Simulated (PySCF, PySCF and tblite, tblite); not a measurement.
# C₆H₁₀O₂Se: conformers and averaged spectra, part 2 of 4

PySCF and tblite. Atoms count from 0.

## (5) Shieldings, conformer 1: KT3/6-31G*

Job settings and geometry (Å):

```
{"job": {"xc": "KT3", "basis": "6-31G*", "kind": "nmr", "pop": true}, "charge": 0, "multiplicity": 1}
C      2.804444     0.635627    -0.797438
C      1.787662    -0.413603    -0.440370
O      2.027986    -1.568084    -0.207826
O      0.556616     0.110823    -0.405048
C     -0.513205    -0.754365    -0.022309
C     -1.808899    -0.132336    -0.529281
C     -2.008957     1.174189     0.219304
Se    -1.468984     0.819655     2.088628
C     -0.600486    -0.848546     1.493165
H      3.171790     1.084318     0.124005
H      2.349215     1.410525    -1.406044
H      3.640076     0.174570    -1.315172
H     -0.330236    -1.747678    -0.453018
H     -2.627355    -0.824055    -0.325116
H     -1.755765     0.046174    -1.603869
H     -3.042690     1.515818     0.205083
H     -1.357334     1.956967    -0.168439
H      0.383233    -0.935378     1.951821
H     -1.216913    -1.695372     1.796159
```

Log:

```text
coarse grid: 73496 points
cycle   1  E = -2800.7196877640  dE =  2.968e-01  |g| = 1.079e+00  |ddm| = 4.268e+00
cycle   2  E = -2799.9409922295  dE =  7.787e-01  |g| = 2.169e+00  |ddm| = 3.056e+00
cycle   3  E = -2800.8903005336  dE = -9.493e-01  |g| = 5.588e-01  |ddm| = 2.442e+00
cycle   4  E = -2800.9534999908  dE = -6.320e-02  |g| = 1.577e-01  |ddm| = 5.944e-01
cycle   5  E = -2800.9574518417  dE = -3.952e-03  |g| = 6.842e-02  |ddm| = 1.807e-01
cycle   6  E = -2800.9584522031  dE = -1.000e-03  |g| = 1.149e-02  |ddm| = 6.949e-02
cycle   7  E = -2800.9584832562  dE = -3.105e-05  |g| = 3.474e-03  |ddm| = 1.407e-02
cycle   8  E = -2800.9584859626  dE = -2.706e-06  |g| = 1.202e-03  |ddm| = 4.543e-03
final grid: 156464 points
cycle   9  E = -2800.9586008714  dE =  1.175e-06  |g| = 2.539e-03  |ddm| = 4.978e-03
cycle  10  E = -2800.9585940532  dE =  6.818e-06  |g| = 5.858e-03  |ddm| = 8.503e-03
cycle  11  E = -2800.9586023627  dE = -8.310e-06  |g| = 9.795e-04  |ddm| = 5.919e-03
cycle  12  E = -2800.9586025642  dE = -2.014e-07  |g| = 8.912e-05  |ddm| = 8.490e-04
cycle  13  E = -2800.9586025662  dE = -2.074e-09  |g| = 1.277e-05  |ddm| = 1.115e-04
cycle  14  E = -2800.9586025663  dE = -3.138e-11  |g| = 3.340e-06  |ddm| = 1.623e-05
converged SCF energy = -2800.9586025663

GIAO shielding tensors (ppm)
atom      isotropic    diamagn.    paramagn.     s11        s22        s33       span
  0 C      172.892     253.503     -80.611    153.011    167.847    197.820     44.809
  1 C       44.049     244.943    -200.894    -36.416     80.497     88.066    124.482
  2 O      -37.520     400.829    -438.349   -275.408   -148.884    311.732    587.140
  3 O      124.753     400.396    -275.643    -19.322    190.640    202.940    222.262
  4 C      118.781     242.672    -123.891     96.165    124.340    135.837     39.673
  5 C      155.720     249.315     -93.595    135.006    160.024    172.131     37.125
  6 C      159.751     248.441     -88.690    123.527    171.304    184.422     60.894
  7 Se    1732.200    2999.780   -1267.580   1340.703   1549.190   2306.706    966.003
  8 C      154.095     249.872     -95.777    124.200    158.368    179.717     55.518
  9 H       30.427      29.455       0.971     27.264     29.564     34.452      7.188
 10 H       30.718      30.899      -0.180     26.138     31.595     34.421      8.283
 11 H       30.845      28.051       2.794     27.072     29.096     36.367      9.295
 12 H       26.820      31.415      -4.594     23.198     26.467     30.796      7.598
 13 H       30.747      31.159      -0.412     26.296     27.873     38.072     11.777
 14 H       30.206      31.080      -0.875     25.596     27.776     37.244     11.648
 15 H       29.625      29.069       0.556     23.765     27.295     37.814     14.049
 16 H       29.114      31.106      -1.992     24.170     26.295     36.877     12.707
 17 H       29.401      31.227      -1.826     24.109     28.376     35.718     11.609
 18 H       29.436      30.467      -1.031     22.707     27.940     37.661     14.954
```

It took 45 s on 1 thread of Arm Neoverse V2, shared host; peak memory 0.71 GiB.

Key values: HOMO -4.79 eV, LUMO -0.63 eV; dipole 2.06 D.

## (6) Single-point energy, conformer 1: PBE0/def2-SVP

Changed since step 5:

```diff
@@ -1,2 +1,2 @@
-{"job": {"xc": "KT3", "basis": "6-31G*", "kind": "nmr", "pop": true}, "charge": 0, "multiplicity": 1}
+{"job": {"xc": "PBE0", "basis": "def2-SVP", "kind": "sp"}, "charge": 0, "multiplicity": 1}
 C      2.804444     0.635627    -0.797438
```

Log:

```text
coarse grid: 73496 points
cycle   1  E = -2785.2295988286  dE =  4.121e-01  |g| = 8.829e-01  |ddm| = 4.661e+00
cycle   2  E = -2784.9282467419  dE =  3.014e-01  |g| = 1.540e+00  |ddm| = 2.183e+00
cycle   3  E = -2785.3709993574  dE = -4.428e-01  |g| = 2.636e-01  |ddm| = 1.560e+00
cycle   4  E = -2785.3838731605  dE = -1.287e-02  |g| = 8.468e-02  |ddm| = 2.890e-01
cycle   5  E = -2785.3850921524  dE = -1.219e-03  |g| = 2.186e-02  |ddm| = 8.007e-02
cycle   6  E = -2785.3852000802  dE = -1.079e-04  |g| = 4.936e-03  |ddm| = 2.350e-02
cycle   7  E = -2785.3852052418  dE = -5.162e-06  |g| = 1.054e-03  |ddm| = 5.143e-03
final grid: 156464 points
cycle   8  E = -2785.3852397259  dE =  2.214e-07  |g| = 1.605e-03  |ddm| = 4.057e-03
cycle   9  E = -2785.3852385414  dE =  1.185e-06  |g| = 2.963e-03  |ddm| = 3.739e-03
cycle  10  E = -2785.3852402328  dE = -1.691e-06  |g| = 3.138e-04  |ddm| = 2.470e-03
cycle  11  E = -2785.3852402557  dE = -2.295e-08  |g| = 3.869e-05  |ddm| = 3.569e-04
cycle  12  E = -2785.3852402561  dE = -3.492e-10  |g| = 9.107e-06  |ddm| = 5.308e-05
converged SCF energy = -2785.3852402561
```

It took 18 s on 1 thread of Arm Neoverse V2, shared host; peak memory 0.75 GiB.

This run: HOMO -5.94 eV, LUMO 0.32 eV; dipole 1.96 D.

## (7) Shieldings, conformer 2: KT3/6-31G*

Job settings and geometry (Å):

```
{"job": {"xc": "KT3", "basis": "6-31G*", "kind": "nmr", "pop": false}, "charge": 0, "multiplicity": 1}
C      2.802021     0.594303     0.751488
C      1.773275     0.176347    -0.263874
O      1.913344     0.220028    -1.457280
O      0.668871    -0.277787     0.337469
C     -0.393851    -0.742495    -0.497797
C     -1.254528     0.430412    -0.964732
C     -1.893862     1.043399     0.267805
Se    -2.436319    -0.480452     1.404130
C     -1.260374    -1.660217     0.343007
H      3.314324     1.487352     0.404901
H      3.536279    -0.203379     0.848369
H      2.332373     0.765601     1.714784
H      0.043130    -1.270420    -1.355624
H     -2.016169     0.047237    -1.645650
H     -0.645798     1.162936    -1.496845
H     -2.770283     1.645675     0.034756
H     -1.180596     1.641224     0.836111
H     -0.662103    -2.270275     1.017239
H     -1.879534    -2.300238    -0.285717
```

Log:

```text
coarse grid: 73496 points
cycle   1  E = -2800.7194755097  dE =  2.966e-01  |g| = 1.079e+00  |ddm| = 4.269e+00
cycle   2  E = -2799.9393008607  dE =  7.802e-01  |g| = 2.171e+00  |ddm| = 3.035e+00
cycle   3  E = -2800.8883741550  dE = -9.491e-01  |g| = 5.653e-01  |ddm| = 2.427e+00
cycle   4  E = -2800.9532310184  dE = -6.486e-02  |g| = 1.587e-01  |ddm| = 6.027e-01
cycle   5  E = -2800.9572457756  dE = -4.015e-03  |g| = 6.814e-02  |ddm| = 1.794e-01
cycle   6  E = -2800.9582331536  dE = -9.874e-04  |g| = 1.138e-02  |ddm| = 6.798e-02
cycle   7  E = -2800.9582637240  dE = -3.057e-05  |g| = 3.201e-03  |ddm| = 1.369e-02
cycle   8  E = -2800.9582659607  dE = -2.237e-06  |g| = 1.013e-03  |ddm| = 4.089e-03
final grid: 156464 points
cycle   9  E = -2800.9583668603  dE =  6.481e-07  |g| = 2.003e-03  |ddm| = 3.653e-03
cycle  10  E = -2800.9583627670  dE =  4.093e-06  |g| = 4.578e-03  |ddm| = 6.801e-03
cycle  11  E = -2800.9583677579  dE = -4.991e-06  |g| = 8.128e-04  |ddm| = 4.713e-03
cycle  12  E = -2800.9583678928  dE = -1.349e-07  |g| = 9.355e-05  |ddm| = 7.093e-04
cycle  13  E = -2800.9583678950  dE = -2.181e-09  |g| = 1.172e-05  |ddm| = 1.076e-04
cycle  14  E = -2800.9583678950  dE = -2.183e-11  |g| = 3.051e-06  |ddm| = 1.639e-05
converged SCF energy = -2800.9583678950

GIAO shielding tensors (ppm)
atom      isotropic    diamagn.    paramagn.     s11        s22        s33       span
  0 C      173.113     253.759     -80.646    153.959    167.955    197.426     43.468
  1 C       44.174     245.522    -201.347    -35.702     80.070     88.154    123.856
  2 O      -34.431     401.240    -435.671   -265.661   -151.513    313.881    579.542
  3 O      123.143     400.165    -277.021    -20.893    177.857    212.466    233.359
  4 C      117.942     242.742    -124.800     94.680    124.224    134.923     40.243
  5 C      154.654     249.600     -94.946    133.849    160.910    169.204     35.355
  6 C      160.947     248.614     -87.667    126.406    170.509    185.926     59.519
  7 Se    1699.549    2999.322   -1299.773   1269.270   1552.637   2276.739   1007.468
  8 C      155.657     249.409     -93.752    125.330    162.120    179.520     54.189
  9 H       30.771      28.757       2.014     27.423     28.959     35.932      8.510
 10 H       30.488      28.384       2.104     27.678     28.497     35.288      7.610
 11 H       30.724      31.045      -0.320     25.986     32.156     34.031      8.045
 12 H       26.882      31.355      -4.473     23.051     26.919     30.675      7.625
 13 H       30.781      31.553      -0.772     26.314     28.109     37.920     11.606
 14 H       29.799      31.874      -2.075     24.529     28.868     35.999     11.470
 15 H       29.741      29.251       0.490     23.889     27.449     37.885     13.997
 16 H       29.351      31.308      -1.957     24.639     26.479     36.935     12.296
 17 H       29.591      30.401      -0.810     24.642     27.302     36.830     12.187
 18 H       29.408      29.965      -0.556     22.953     27.514     37.759     14.806
```

Run time: 40 s. Hardware: 1 thread of Arm Neoverse V2, shared host; peak memory 0.71 GiB.

This run: HOMO -4.81 eV, LUMO -0.61 eV; dipole 0.60 D.

## (8) Single-point energy, conformer 2: PBE0/def2-SVP

Changed since step 7:

```diff
@@ -1,2 +1,2 @@
-{"job": {"xc": "KT3", "basis": "6-31G*", "kind": "nmr", "pop": false}, "charge": 0, "multiplicity": 1}
+{"job": {"xc": "PBE0", "basis": "def2-SVP", "kind": "sp"}, "charge": 0, "multiplicity": 1}
 C      2.802021     0.594303     0.751488
```

Log:

```text
coarse grid: 73496 points
cycle   1  E = -2785.2292494334  dE =  4.117e-01  |g| = 8.831e-01  |ddm| = 4.663e+00
cycle   2  E = -2784.9289632233  dE =  3.003e-01  |g| = 1.538e+00  |ddm| = 2.152e+00
cycle   3  E = -2785.3704490433  dE = -4.415e-01  |g| = 2.654e-01  |ddm| = 1.535e+00
cycle   4  E = -2785.3835379043  dE = -1.309e-02  |g| = 8.502e-02  |ddm| = 2.914e-01
cycle   5  E = -2785.3847624736  dE = -1.225e-03  |g| = 2.183e-02  |ddm| = 7.807e-02
cycle   6  E = -2785.3848690816  dE = -1.066e-04  |g| = 4.926e-03  |ddm| = 2.287e-02
cycle   7  E = -2785.3848742287  dE = -5.147e-06  |g| = 9.920e-04  |ddm| = 5.163e-03
final grid: 156464 points
cycle   8  E = -2785.3849289778  dE =  1.547e-07  |g| = 1.487e-03  |ddm| = 3.958e-03
cycle   9  E = -2785.3849279743  dE =  1.003e-06  |g| = 2.748e-03  |ddm| = 3.361e-03
cycle  10  E = -2785.3849293987  dE = -1.424e-06  |g| = 2.953e-04  |ddm| = 2.259e-03
cycle  11  E = -2785.3849294186  dE = -1.990e-08  |g| = 3.463e-05  |ddm| = 3.341e-04
cycle  12  E = -2785.3849294188  dE = -2.537e-10  |g| = 9.681e-06  |ddm| = 4.647e-05
converged SCF energy = -2785.3849294188
```

It took 17 s on 1 thread of Arm Neoverse V2, shared host; peak memory 0.73 GiB.

Key values: HOMO -5.94 eV, LUMO 0.36 eV; dipole 0.51 D.

## (9) Shieldings, conformer 3: KT3/6-31G*

Job settings and geometry (Å):

```
{"job": {"xc": "KT3", "basis": "6-31G*", "kind": "nmr", "pop": false}, "charge": 0, "multiplicity": 1}
C      3.075421    -0.858315     0.434977
C      1.860766    -0.374970    -0.309534
O      1.873834     0.211764    -1.357843
O      0.739774    -0.677115     0.360335
C     -0.497755    -0.270339    -0.224092
C     -0.805815     1.203212     0.048625
C     -2.203468     1.467220    -0.469990
Se    -3.275500    -0.120376     0.041824
C     -1.607758    -1.103518     0.396044
H      3.846884    -1.143170    -0.274390
H      2.815064    -1.690223     1.081567
H      3.454651    -0.040558     1.045256
H     -0.441947    -0.431002    -1.308756
H     -0.076011     1.843650    -0.448811
H     -0.752049     1.375569     1.126124
H     -2.222954     1.542275    -1.557957
H     -2.658078     2.355815    -0.035649
H     -1.462400    -1.177465     1.475032
H     -1.672463    -2.103204    -0.030224
```

Log:

```text
coarse grid: 73496 points
cycle   1  E = -2800.7212649518  dE =  2.864e-01  |g| = 1.075e+00  |ddm| = 4.276e+00
cycle   2  E = -2799.9159242002  dE =  8.053e-01  |g| = 2.189e+00  |ddm| = 3.014e+00
cycle   3  E = -2800.8820379446  dE = -9.661e-01  |g| = 5.899e-01  |ddm| = 2.459e+00
cycle   4  E = -2800.9528839860  dE = -7.085e-02  |g| = 1.573e-01  |ddm| = 6.100e-01
cycle   5  E = -2800.9567105632  dE = -3.827e-03  |g| = 7.412e-02  |ddm| = 1.943e-01
cycle   6  E = -2800.9578811510  dE = -1.171e-03  |g| = 1.194e-02  |ddm| = 7.611e-02
cycle   7  E = -2800.9579136520  dE = -3.250e-05  |g| = 4.595e-03  |ddm| = 1.687e-02
cycle   8  E = -2800.9579186710  dE = -5.019e-06  |g| = 1.392e-03  |ddm| = 6.213e-03
final grid: 156464 points
cycle   9  E = -2800.9580676286  dE =  1.533e-06  |g| = 2.816e-03  |ddm| = 5.035e-03
cycle  10  E = -2800.9580591234  dE =  8.505e-06  |g| = 6.429e-03  |ddm| = 9.655e-03
cycle  11  E = -2800.9580695470  dE = -1.042e-05  |g| = 1.072e-03  |ddm| = 6.699e-03
cycle  12  E = -2800.9580697898  dE = -2.428e-07  |g| = 8.689e-05  |ddm| = 9.179e-04
cycle  13  E = -2800.9580697917  dE = -1.917e-09  |g| = 1.704e-05  |ddm| = 1.073e-04
cycle  14  E = -2800.9580697918  dE = -7.594e-11  |g| = 4.009e-06  |ddm| = 1.901e-05
converged SCF energy = -2800.9580697918

GIAO shielding tensors (ppm)
atom      isotropic    diamagn.    paramagn.     s11        s22        s33       span
  0 C      173.091     253.435     -80.344    153.675    167.930    197.668     43.993
  1 C       43.969     245.476    -201.507    -36.062     80.217     87.752    123.815
  2 O      -35.221     402.432    -437.653   -267.555   -145.895    307.787    575.342
  3 O      123.344     400.474    -277.130    -14.197    175.920    208.310    222.507
  4 C      118.397     243.129    -124.732     77.033    120.708    157.450     80.416
  5 C      158.120     251.143     -93.023    133.976    168.188    172.196     38.220
  6 C      164.661     247.489     -82.828    137.031    172.777    184.175     47.144
  7 Se    1743.121    2998.853   -1255.732   1388.348   1532.466   2308.549    920.201
  8 C      159.597     250.161     -90.563    127.297    169.364    182.130     54.833
  9 H       30.801      27.967       2.834     27.171     29.198     36.032      8.861
 10 H       30.716      30.407       0.308     26.234     31.371     34.541      8.307
 11 H       30.499      29.401       1.098     27.587     29.091     34.818      7.232
 12 H       27.297      32.442      -5.146     23.450     27.366     31.075      7.625
 13 H       29.781      32.512      -2.730     24.349     29.514     35.481     11.132
 14 H       30.883      32.884      -2.002     26.774     29.782     36.093      9.320
 15 H       29.476      29.828      -0.353     23.474     27.422     37.531     14.057
 16 H       29.849      28.646       1.203     24.240     27.433     37.873     13.633
 17 H       29.460      31.159      -1.699     23.362     28.367     36.649     13.287
 18 H       29.716      30.088      -0.371     24.122     28.048     36.979     12.857
```

Wall time 39 s (1 thread of Arm Neoverse V2, shared host); peak memory 0.71 GiB.

In short: HOMO -4.91 eV, LUMO -0.77 eV; dipole 1.87 D.

## (10) Single-point energy, conformer 3: PBE0/def2-SVP

Changed since step 9:

```diff
@@ -1,2 +1,2 @@
-{"job": {"xc": "KT3", "basis": "6-31G*", "kind": "nmr", "pop": false}, "charge": 0, "multiplicity": 1}
+{"job": {"xc": "PBE0", "basis": "def2-SVP", "kind": "sp"}, "charge": 0, "multiplicity": 1}
 C      3.075421    -0.858315     0.434977
```

Log:

```text
coarse grid: 73496 points
cycle   1  E = -2785.2303360104  dE =  4.013e-01  |g| = 8.799e-01  |ddm| = 4.676e+00
cycle   2  E = -2784.9226195039  dE =  3.077e-01  |g| = 1.547e+00  |ddm| = 2.130e+00
cycle   3  E = -2785.3697122623  dE = -4.471e-01  |g| = 2.678e-01  |ddm| = 1.530e+00
cycle   4  E = -2785.3829898322  dE = -1.328e-02  |g| = 8.321e-02  |ddm| = 2.930e-01
cycle   5  E = -2785.3841646142  dE = -1.175e-03  |g| = 2.251e-02  |ddm| = 7.984e-02
cycle   6  E = -2785.3842789651  dE = -1.144e-04  |g| = 4.894e-03  |ddm| = 2.362e-02
cycle   7  E = -2785.3842841126  dE = -5.148e-06  |g| = 1.210e-03  |ddm| = 5.984e-03
final grid: 156464 points
cycle   8  E = -2785.3843500960  dE =  3.273e-07  |g| = 1.821e-03  |ddm| = 3.593e-03
cycle   9  E = -2785.3843487271  dE =  1.369e-06  |g| = 3.183e-03  |ddm| = 4.515e-03
cycle  10  E = -2785.3843508046  dE = -2.078e-06  |g| = 3.819e-04  |ddm| = 2.790e-03
cycle  11  E = -2785.3843508376  dE = -3.297e-08  |g| = 4.826e-05  |ddm| = 4.052e-04
cycle  12  E = -2785.3843508381  dE = -5.630e-10  |g| = 9.188e-06  |ddm| = 5.899e-05
converged SCF energy = -2785.3843508381
```

Wall time 17 s (1 thread of Arm Neoverse V2, shared host); peak memory 0.73 GiB.

In short: HOMO -6.05 eV, LUMO 0.22 eV; dipole 1.81 D.

## (11) Shieldings, conformer 4: KT3/6-31G*

Job settings and geometry (Å):

```
{"job": {"xc": "KT3", "basis": "6-31G*", "kind": "nmr", "pop": false}, "charge": 0, "multiplicity": 1}
C     -3.196043     0.264196    -0.464523
C     -1.961761     0.292894     0.395012
O     -1.945923     0.427069     1.588380
O     -0.857910     0.136954    -0.350405
C      0.394328     0.129871     0.333857
C      1.510870     0.423536    -0.663460
C      2.822600     0.279622     0.080168
Se     2.611408    -1.314205     1.241182
C      0.667622    -1.234753     0.956868
H     -3.556137    -0.761772    -0.517669
H     -2.964789     0.607450    -1.467880
H     -3.969064     0.877948    -0.011847
H      0.368536     0.895168     1.120571
H      1.403599     1.424603    -1.082723
H      1.443372    -0.301758    -1.476528
H      3.016218     1.136311     0.727147
H      3.672394     0.125643    -0.582397
H      0.382469    -2.030993     0.265926
H      0.148408    -1.368535     1.904674
```

Log:

```text
coarse grid: 73496 points
cycle   1  E = -2800.7209151574  dE =  2.869e-01  |g| = 1.076e+00  |ddm| = 4.279e+00
cycle   2  E = -2799.9196207005  dE =  8.013e-01  |g| = 2.186e+00  |ddm| = 3.044e+00
cycle   3  E = -2800.8830702527  dE = -9.634e-01  |g| = 5.870e-01  |ddm| = 2.475e+00
cycle   4  E = -2800.9530588472  dE = -6.999e-02  |g| = 1.556e-01  |ddm| = 6.046e-01
cycle   5  E = -2800.9568301597  dE = -3.771e-03  |g| = 7.255e-02  |ddm| = 1.921e-01
cycle   6  E = -2800.9579496459  dE = -1.119e-03  |g| = 1.111e-02  |ddm| = 7.392e-02
cycle   7  E = -2800.9579778691  dE = -2.822e-05  |g| = 3.879e-03  |ddm| = 1.463e-02
cycle   8  E = -2800.9579812756  dE = -3.406e-06  |g| = 1.155e-03  |ddm| = 5.294e-03
final grid: 156464 points
cycle   9  E = -2800.9581326668  dE =  9.426e-07  |g| = 2.309e-03  |ddm| = 4.514e-03
cycle  10  E = -2800.9581271744  dE =  5.492e-06  |g| = 5.219e-03  |ddm| = 7.858e-03
cycle  11  E = -2800.9581339457  dE = -6.771e-06  |g| = 8.469e-04  |ddm| = 5.370e-03
cycle  12  E = -2800.9581340981  dE = -1.524e-07  |g| = 8.444e-05  |ddm| = 7.644e-04
cycle  13  E = -2800.9581340998  dE = -1.751e-09  |g| = 1.516e-05  |ddm| = 9.846e-05
cycle  14  E = -2800.9581340999  dE = -5.548e-11  |g| = 2.878e-06  |ddm| = 1.877e-05
converged SCF energy = -2800.9581340999

GIAO shielding tensors (ppm)
atom      isotropic    diamagn.    paramagn.     s11        s22        s33       span
  0 C      173.193     253.422     -80.229    153.867    168.027    197.686     43.819
  1 C       44.146     245.190    -201.044    -36.441     80.596     88.282    124.723
  2 O      -37.815     401.481    -439.297   -271.049   -147.795    305.397    576.445
  3 O      121.039     400.639    -279.600    -12.694    168.534    207.276    219.970
  4 C      118.674     242.670    -123.996     77.359    121.449    157.213     79.855
  5 C      157.234     250.324     -93.090    132.916    167.555    171.230     38.315
  6 C      166.031     247.239     -81.207    141.016    172.955    184.123     43.106
  7 Se    1729.061    2999.031   -1269.970   1336.244   1537.682   2313.257    977.013
  8 C      160.511     251.098     -90.587    128.145    170.357    183.030     54.885
  9 H       30.488      29.167       1.321     27.505     29.190     34.770      7.265
 10 H       30.719      30.740      -0.021     26.277     31.297     34.584      8.307
 11 H       30.824      27.943       2.881     27.137     29.248     36.088      8.951
 12 H       27.241      32.488      -5.247     23.713     27.132     30.876      7.162
 13 H       30.307      31.707      -1.400     25.359     28.618     36.945     11.586
 14 H       30.372      32.391      -2.020     26.351     29.060     35.704      9.353
 15 H       29.565      29.599      -0.033     23.551     27.439     37.705     14.154
 16 H       29.901      28.405       1.496     24.485     27.323     37.895     13.409
 17 H       29.904      31.735      -1.831     23.515     29.457     36.741     13.226
 18 H       29.204      30.870      -1.666     23.134     28.781     35.697     12.563
```

Run time: 39 s. Hardware: 1 thread of Arm Neoverse V2, shared host; peak memory 0.69 GiB.

Key values: HOMO -4.87 eV, LUMO -0.74 eV; dipole 2.80 D.

## (12) Single-point energy, conformer 4: PBE0/def2-SVP

Changed since step 11:

```diff
@@ -1,2 +1,2 @@
-{"job": {"xc": "KT3", "basis": "6-31G*", "kind": "nmr", "pop": false}, "charge": 0, "multiplicity": 1}
+{"job": {"xc": "PBE0", "basis": "def2-SVP", "kind": "sp"}, "charge": 0, "multiplicity": 1}
 C     -3.196043     0.264196    -0.464523
```

Log:

```text
coarse grid: 73496 points
cycle   1  E = -2785.2297603567  dE =  4.020e-01  |g| = 8.808e-01  |ddm| = 4.683e+00
cycle   2  E = -2784.9192906390  dE =  3.105e-01  |g| = 1.552e+00  |ddm| = 2.162e+00
cycle   3  E = -2785.3697581742  dE = -4.505e-01  |g| = 2.682e-01  |ddm| = 1.546e+00
cycle   4  E = -2785.3830238598  dE = -1.327e-02  |g| = 8.337e-02  |ddm| = 2.960e-01
cycle   5  E = -2785.3842081631  dE = -1.184e-03  |g| = 2.216e-02  |ddm| = 8.168e-02
cycle   6  E = -2785.3843190014  dE = -1.108e-04  |g| = 4.750e-03  |ddm| = 2.314e-02
cycle   7  E = -2785.3843237990  dE = -4.798e-06  |g| = 1.101e-03  |ddm| = 5.530e-03
final grid: 156464 points
cycle   8  E = -2785.3843772652  dE =  2.541e-07  |g| = 1.700e-03  |ddm| = 4.191e-03
cycle   9  E = -2785.3843759195  dE =  1.346e-06  |g| = 3.133e-03  |ddm| = 4.403e-03
cycle  10  E = -2785.3843778574  dE = -1.938e-06  |g| = 3.507e-04  |ddm| = 2.783e-03
cycle  11  E = -2785.3843778850  dE = -2.763e-08  |g| = 4.260e-05  |ddm| = 3.707e-04
cycle  12  E = -2785.3843778854  dE = -4.047e-10  |g| = 9.919e-06  |ddm| = 4.962e-05
converged SCF energy = -2785.3843778854
```

Wall time 17 s (1 thread of Arm Neoverse V2, shared host); peak memory 0.73 GiB.

Key values: HOMO -6.02 eV, LUMO 0.24 eV; dipole 2.70 D.

(Part 2 of 4 ends here.)
